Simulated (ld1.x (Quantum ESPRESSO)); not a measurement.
**An RRKJ potential for francium, from input to tests**

Aim: build the potential from the settings below, then test how well it stands in for the atom: other configurations, scattering, ghost states and the plane-wave cutoff that it needs.

The numbers are computed with ld1.x (Quantum ESPRESSO) 7.5 (PBE, scalar-relativistic, spin-unpolarised reference atom).

### 1 Settings

Typed settings, in words:

* element: francium (Fr, Z = 87)
* type: norm-conserving RRKJ (Kleinman–Bylander form)
* frozen core: [Rn]
* valence charge: 1
* reference configuration: 7s1 7p0
* partial waves: 7p (bound, empty): rc 2.40 bohr; 6d channel at 0.05 Ry: rc 4.10 bohr; 7s (bound): rc 3.90 bohr
* local potential: the s channel
* core correction: not asked for

The outer shells as boxes (Hund's rule for the drawing; the calculation is spin-unpolarised):

```
[Rn] core
7s [↑ ]
7p [  ][  ][  ]
```

An earlier all-electron run gives the scale for the radii.

All-electron outer shells of the reference configuration (PBE, scalar-relativistic, ld1.x):

| shell | level (eV) | outermost node (bohr) | outermost maximum (bohr) |
| --- | --- | --- | --- |
| 6p | -12.21 | 1.01 | 1.93 |
| 7s | -2.17 | 2.12 | 4.58 |
| 7p | -0.61 | 2.81 | 7.00 |
| 6d | -0.22 | 1.29 | 4.81 |

### 2 Generation

The input, Fr.in:

```
 &input
   title='Fr', zed=87., rel=1, dft='PBE', iswitch=3,
   config='[Rn] 6d-2 7s1 7p0',
   nld=3, rlderiv=4.45, eminld=-2.0, emaxld=5.0, deld=0.02
 /
 &inputp
   pseudotype=2, tm=.false., rho0=0.01, lloc=0,
   nlcc=.false.,
   file_pseudopw='Fr.UPF', file_wfcaegen='ae.wfc', file_wfcncgen='nc.wfc', file_beta='beta', file_chi='chi'
 /
3
7P  2  1   0.00   0.00  2.40  2.40  0.0
6D  3  2  -2.00   0.05  4.10  4.10  0.0
7S  1  0   1.00   0.00  3.90  3.90  0.0
 &test
   configts(1)='7s1 7p0'
 /
```

The run is started by

```console
ld1.x < Fr.in > Fr.out
```

What the program wrote to Fr.out (without the banner and most projector matrices):

```text
     Program LD1 v.7.5
     --------------------------- All-electron run ----------------------------

     Fr
     scalar relativistic calculation

     atomic number is 87.00
     dft =PBE   lsd =0 sic =0 latt =0  beta=0.20 tr2=1.0E-14
     Exchange-correlation= PBE
                           (   1   4   3   4   0   0   0)
     mesh =1287 r(mesh) = 100.39294 a.u. xmin = -7.00 dx = 0.01250
     1 Ry =  13.60569312 eV, c = 137.03599908

     n l     nl                  e(Ry)          e(Ha)          e(eV)
     1 0     1S 1( 2.00)     -7454.2557     -3727.1278   -101420.3152
     2 0     2S 1( 2.00)     -1363.6448      -681.8224    -18553.3321
     2 1     2P 1( 6.00)     -1152.1225      -576.0612    -15675.4247
     3 0     3S 1( 2.00)      -336.3703      -168.1851     -4576.5508
     3 1     3P 1( 6.00)      -276.7859      -138.3930     -3765.8646
     4 0     4S 1( 2.00)       -81.3830       -40.6915     -1107.2723
     4 1     4P 1( 6.00)       -61.8903       -30.9452      -842.0611
     3 2     3D 1(10.00)      -220.7715      -110.3858     -3003.7498
     5 0     5S 1( 2.00)       -16.3009        -8.1504      -221.7846
     5 1     5P 1( 6.00)       -10.5502        -5.2751      -143.5433
     4 2     4D 1(10.00)       -40.8189       -20.4095      -555.3701
     6 0     6S 1( 2.00)        -2.0914        -1.0457       -28.4553
     5 2     5D 1(10.00)        -4.2350        -2.1175       -57.6198
     4 3     4F 1(14.00)       -17.9464        -8.9732      -244.1736
     6 1     6P 1( 6.00)        -0.8972        -0.4486       -12.2075
     7 0     7S 1( 1.00)        -0.1594        -0.0797        -2.1693
     7 1     7P 1( 0.00)        -0.0445        -0.0223        -0.6055

     final scf error:  1.7E-15 reached in  26 iterations

     Etot =  -48517.208602 Ry,  -24258.604301 Ha, -660110.251428 eV

     Ekin =   55907.774861 Ry,   27953.887430 Ha,  760664.027947 eV
     Encl = -121919.753412 Ry,  -60959.876706 Ha,-1658802.750553 eV
     Eh   =   18350.519882 Ry,    9175.259941 Ha,  249671.542162 eV
     Exc  =    -855.749933 Ry,    -427.874967 Ha,  -11643.070984 eV

     normalization and overlap integrals

     s(1S/1S) =  1.000000  <r> =   0.0148  <r2> =    0.0003  r(max) =   0.0090
     s(2S/2S) =  1.000000  <r> =   0.0622  <r2> =    0.0046  r(max) =   0.0528
     s(2P/2P) =  1.000000  <r> =   0.0572  <r2> =    0.0040  r(max) =   0.0443
     s(3S/3S) =  1.000000  <r> =   0.1604  <r2> =    0.0295  r(max) =   0.1491
     s(3P/3P) =  1.000000  <r> =   0.1635  <r2> =    0.0310  r(max) =   0.1491
     s(4S/4S) =  1.000000  <r> =   0.3501  <r2> =    0.1382  r(max) =   0.3317
     s(4P/4P) =  1.000000  <r> =   0.3751  <r2> =    0.1597  r(max) =   0.3531
     s(3D/3D) =  1.000000  <r> =   0.1484  <r2> =    0.0258  r(max) =   0.1220
     s(5S/5S) =  1.000000  <r> =   0.7497  <r2> =    0.6284  r(max) =   0.7023
     s(5P/5P) =  1.000000  <r> =   0.8475  <r2> =    0.8070  r(max) =   0.7859
     s(4D/4D) =  1.000000  <r> =   0.3914  <r2> =    0.1764  r(max) =   0.3576
     s(6S/6S) =  1.000000  <r> =   1.7622  <r2> =    3.4830  r(max) =   1.5826
     s(5D/5D) =  1.000000  <r> =   1.0341  <r2> =    1.2213  r(max) =   0.9018
     s(4F/4F) =  1.000000  <r> =   0.3972  <r2> =    0.1863  r(max) =   0.3156
     s(6P/6P) =  1.000000  <r> =   2.2592  <r2> =    5.7989  r(max) =   1.9330
     s(7S/7S) =  1.000000  <r> =   5.5138  <r2> =   34.7146  r(max) =   4.5795
     s(7P/7P) =  1.000000  <r> =   8.5605  <r2> =   84.0923  r(max) =   7.0048

     ------------------------ End of All-electron run ------------------------

     --------------------- Generating NC pseudopotential ---------------------

      Generating local pot.: lloc=0, matching radius rcloc =   3.9000

      Wfc   7P  rcut= 2.421  Estimated cut-off energy=       33.22 Ry
      This function has    0 nodes for 0 < r <    2.421

      Wfc   6D  rcut= 4.092  Estimated cut-off energy=       13.81 Ry
      This function has    0 nodes for 0 < r <    4.092

     ------------------- End of pseudopotential generation -------------------

     [... the all-electron block is printed once more ...]


     Computing logarithmic derivative in   4.43870
     Message from routine compute phi:
     negative determinant

      ld=  -0.061123 f2ae -0.060387 faenor  0.448089

       Warning: n=2, l=1 expected 0 nodes, found 1
       Setting wfc to zero for this iteration
       (This warning will only be printed once per wavefunction)

     Computing logarithmic derivative in   4.43870
     Computing the partial wave expansion
       no projector for channel:   0
     R is outside the sphere for l=    1 j= 0.00
     R is outside the sphere for l=    2 j= 0.00

     ---------------------- Testing the pseudopotential ----------------------

     Fr
     scalar relativistic calculation

     atomic number is 87.00   valence charge is  1.00
     dft =PBE   lsd =0 sic =0 latt =0  beta=0.20 tr2=1.0E-14
     mesh =1287 r(mesh) = 100.39294 xmin = -7.00 dx = 0.01250

     n l     nl             e AE (Ry)        e PS (Ry)    De AE-PS (Ry)
     1 0     7S   1( 1.00)       -0.15944       -0.15944        0.00000
     2 1     7P   1( 0.00)       -0.04450       -0.04450        0.00000

     eps = 9.6E-22  iter =  1

     Etot =  -48517.208602 Ry,  -24258.604301 Ha, -660110.251428 eV
     Etotps =    -0.276722 Ry,      -0.138361 Ha,      -3.765000 eV

     Ekin =       0.089680 Ry,       0.044840 Ha,       1.220162 eV
     Encl =      -0.370846 Ry,      -0.185423 Ha,      -5.045619 eV
     Ehrt =       0.163486 Ry,       0.081743 Ha,       2.224346 eV
     Ecxc =      -0.159043 Ry,      -0.079521 Ha,      -2.163889 eV

     ---------------------- End of pseudopotential test ----------------------
```

Wall time 0.78 s (1 thread of Neoverse-V2, shared host). This counts the later configuration tests of the new file too.

All-electron and pseudo partial waves u(r) = r·R(r), from the program's wave files:

| r (bohr) | 7p AE | 7p PS |
| --- | --- | --- |
| 0.205 | -0.0182 | -0.0006 |
| 0.410 | -0.0093 | -0.0043 |
| 0.615 | 0.0764 | -0.0152 |
| 0.820 | 0.0577 | -0.0363 |
| 1.025 | -0.0118 | -0.0665 |
| 1.230 | -0.0785 | -0.0997 |
| 1.435 | -0.1224 | -0.1274 |
| 1.640 | -0.1413 | -0.1419 |
| 1.845 | -0.1396 | -0.1399 |
| 2.050 | -0.1227 | -0.1230 |
| 2.255 | -0.0957 | -0.0958 |
| 2.460 | -0.0626 | -0.0626 |
| 2.665 | -0.0262 | -0.0262 |
| 2.870 | 0.0112 | 0.0112 |
| 3.075 | 0.0483 | 0.0483 |
| 3.280 | 0.0841 | 0.0841 |
| 3.485 | 0.1183 | 0.1183 |
| 3.690 | 0.1503 | 0.1503 |
| 3.895 | 0.1800 | 0.1800 |
| 4.100 | 0.2075 | 0.2075 |
| 4.305 | 0.2326 | 0.2326 |
| 4.510 | 0.2554 | 0.2554 |
| 4.715 | 0.2760 | 0.2760 |
| 4.920 | 0.2944 | 0.2944 |
| 5.125 | 0.3108 | 0.3108 |
| 5.330 | 0.3251 | 0.3251 |

### 3 Transferability test

The input, Fr.test.in:

```
 &input
   title='Fr', zed=87., rel=1, dft='PBE', iswitch=2,
   config='[Rn] 6d-2 7s1 7p0'
 /
 &test
   file_pseudo='Fr.UPF', nconf=3,
   configts(1)='7s1 7p0',
   configts(2)='7s0.5 7p0',
   configts(3)='7s0 7p1'
 /
```

The run is started by

```console
ld1.x < Fr.test.in > Fr.test.out
```

Fr.test.out, the pseudopotential blocks, each with the warnings that came before it (excerpt; [...] marks lines left out):

```text
     Warning: n=2, l=1 expected 0 nodes, found 1
     ---------------------- Testing the pseudopotential ----------------------

     Fr
     scalar relativistic calculation

     atomic number is 87.00   valence charge is  1.00
     dft =PBE   lsd =0 sic =0 latt =0  beta=0.20 tr2=1.0E-14
     mesh =1287 r(mesh) = 100.39294 xmin = -7.00 dx = 0.01250

     n l     nl             e AE (Ry)        e PS (Ry)    De AE-PS (Ry)
     1 0     7S   1( 1.00)       -0.15944       -0.15944        0.00000
     2 1     7P   1( 0.00)       -0.04450       -0.04450        0.00000

     eps = 3.7E-15  iter = 18

     Etot =  -48517.208602 Ry,  -24258.604301 Ha, -660110.251427 eV
     Etotps =    -0.276722 Ry,      -0.138361 Ha,      -3.765000 eV

     Ekin =       0.089680 Ry,       0.044840 Ha,       1.220162 eV
     Encl =      -0.370846 Ry,      -0.185423 Ha,      -5.045619 eV
     Ehrt =       0.163486 Ry,       0.081743 Ha,       2.224346 eV
     Ecxc =      -0.159043 Ry,      -0.079521 Ha,      -2.163889 eV

     ---------------------- End of pseudopotential test ----------------------

     ---------------------- Testing the pseudopotential ----------------------

     Fr
     [...]
     n l     nl             e AE (Ry)        e PS (Ry)    De AE-PS (Ry)
     1 0     7S   1( 0.50)       -0.29443       -0.28419       -0.01024  !
     2 1     7P   1( 0.00)       -0.14746       -0.14746        0.00000

     eps = 7.3E-16  iter = 17

     Etot =  -48517.095869 Ry,  -24258.547934 Ha, -660108.717608 eV
     Etotps =    -0.165699 Ry,      -0.082850 Ha,      -2.254452 eV
     dEtot_ae =       0.112734 Ry
     dEtot_ps =       0.111023 Ry,   Delta E=       0.001710 Ry

     [...]
     ---------------------- End of pseudopotential test ----------------------

     BEWARE! Errors in PS-KS equations
     ---------------------- Testing the pseudopotential ----------------------

     Fr
     [...]
     n l     nl             e AE (Ry)        e PS (Ry)    De AE-PS (Ry)
     1 0     7S   1( 0.00)       -0.21564       -0.12184       -0.09380  !
     2 1     7P   1( 1.00)       -0.09354       -0.09354        0.00000

     eps = 1.4E-32  iter =  3

     Etot =  -48517.090508 Ry,  -24258.545254 Ha, -660108.644679 eV
     Etotps =    -0.093537 Ry,      -0.046768 Ha,      -1.272634 eV
     dEtot_ae =       0.118094 Ry
     dEtot_ps =       0.183186 Ry,   Delta E=      -0.065092 Ry

     [...]
     ---------------------- End of pseudopotential test ----------------------
```

1 test gave no usable energy difference (7s0 7p1).

Excitation and ionisation energies from 7s1 7p0, with the error of the potential.

```tsv
valence configuration	charge	ΔE all-electron (eV)	error AE − PS (meV)
7s0.5 7p0	+0.5	1.534	+23
```

### 4 Scattering by logarithmic derivatives

Taken from the files of the generation run. The phase is arctan(r·u′/u) with u = r·R, unwrapped, with energies in Ry. A pole is an energy at which the radial function vanishes at the test radius. The pseudo phase is shifted by a multiple of π to meet the all-electron one at the reference energy. Levels narrower than the energy grid can be missing from the poles. The last column is the largest difference on the grid between −1 and +1 Ry.

| channel | radius (bohr) | reference (Ry) | poles AE | poles PS | window around the reference with phases within 0.05 rad (Ry) | largest difference near zero (rad) |
| --- | --- | --- | --- | --- | --- | --- |
| s | 4.44 | -0.16 | 0.77, 4.15 | 0.64, 2.24, 4.77 | below 0.8 | 0.061 |
| p | 4.44 | -0.04 | -0.85, 1.58 | -0.59, 1.93 | -0.5 to 0.2 | 2.853 |
| d | 4.44 | 0.05 | 0.47, 2.99 | 0.49, 3.69 | below 1.0 | 0.033 |

Phases (rad) along the scan:

| E (Ry) | p AE | p PS | s AE | s PS |
| --- | --- | --- | --- | --- |
| -2.00 | 1.396 | 1.399 | 1.415 | 1.393 |
| -1.52 | 1.358 | 1.369 | 1.365 | 1.359 |
| -1.04 | 1.159 | 1.305 | 1.301 | 1.296 |
| -0.56 | -1.792 | -1.656 | 1.125 | 1.120 |
| -0.08 | -2.003 | -2.003 | -0.357 | -0.360 |
| 0.40 | -3.291 | -3.126 | -1.433 | -1.456 |
| 0.88 | -4.484 | -4.408 | -1.599 | -1.660 |
| 1.36 | -4.668 | -4.617 | -1.707 | -2.295 |
| 1.84 | -4.755 | -4.701 | -1.906 | -4.578 |
| 2.32 | -4.841 | -4.758 | -3.455 | -4.731 |
| 2.80 | -5.020 | -4.816 | -4.471 | -4.849 |
| 3.28 | -6.564 | -4.910 | -4.615 | -5.449 |
| 3.76 | -7.616 | -5.231 | -4.678 | -7.628 |
| 4.24 | -7.755 | -7.234 | -4.720 | -7.787 |
| 4.72 | -7.813 | -7.667 | -4.757 | -7.849 |

### 5 Plane-wave convergence, by spherical Bessel functions

A separate test, outside the generator: the pseudo-atom's Hamiltonian at the reference potential is diagonalised in spherical Bessel functions j_l(qr) that vanish at 20 bohr, with q² up to the cutoff.

All-electron valence levels (Ry): 7p -0.0445, 7s -0.1594. The lowest levels of each channel (Ry) by cutoff; the last column sums, over occupied levels, occupation times the distance from the level at 400 Ry. A positive value at high cutoff is not a bound level.

| cutoff (Ry) | p #1 | p #2 | d #1 | s #1 | f #1 | Σ f·Δε (mRy) |
| --- | --- | --- | --- | --- | --- | --- |
| 6 | -0.4692 | -0.0373 | -0.0150 | -0.1593 | 0.0777 | 0.1 |
| 8 | -0.4733 | -0.0376 | -0.0152 | -0.1593 | 0.0777 | 0.1 |
| 10 | -0.5009 | -0.0390 | -0.0152 | -0.1594 | 0.0777 | 0.0 |
| 400 | -0.6267 | -0.0436 | -0.0152 | -0.1594 | 0.0777 | 0.0 |

The sum stays within 10 mRy from 6 Ry or less and within 1 mRy from 6 Ry or less. The sum leaves out empty levels, which can need more. Ghost test: ghost state, bound below the all-electron valence or empty levels of the same l: p at -8.5 eV.

### 6 What came out

| quantity | value |
| --- | --- |
| cutoffs for 10 and 1 mRy, occupied levels | 6 Ry or less and 6 Ry or less |
| bound ghosts | p at -8.53 eV |
| largest test error (AE − PS) | +23 meV, for 7s0.5 7p0 (1 test unsolved) |
| largest phase difference near zero energy, channels read | 2.853 rad |

A bound ghost (p) makes it unfit for use: electrons can fall into a state that the atom doesn't have. By total energies transferability is good where solved: the largest error is 23 meV on 1.5 eV, for 7s0.5 7p0. Atomic tests can pass in spite of a ghost, since they solve only for the levels asked. Of the tests 1 gave no usable energy difference, which is a warning in itself. By its cutoff, 6 Ry or less for the looser tolerance, it is soft on the atom at that tolerance. Near zero energy the largest phase difference among the channels read is 2.85 rad, in the p channel. A step near π is an extra or missing state, not a misfit of shape. All of this concerns the isolated atom, not yet a solid.
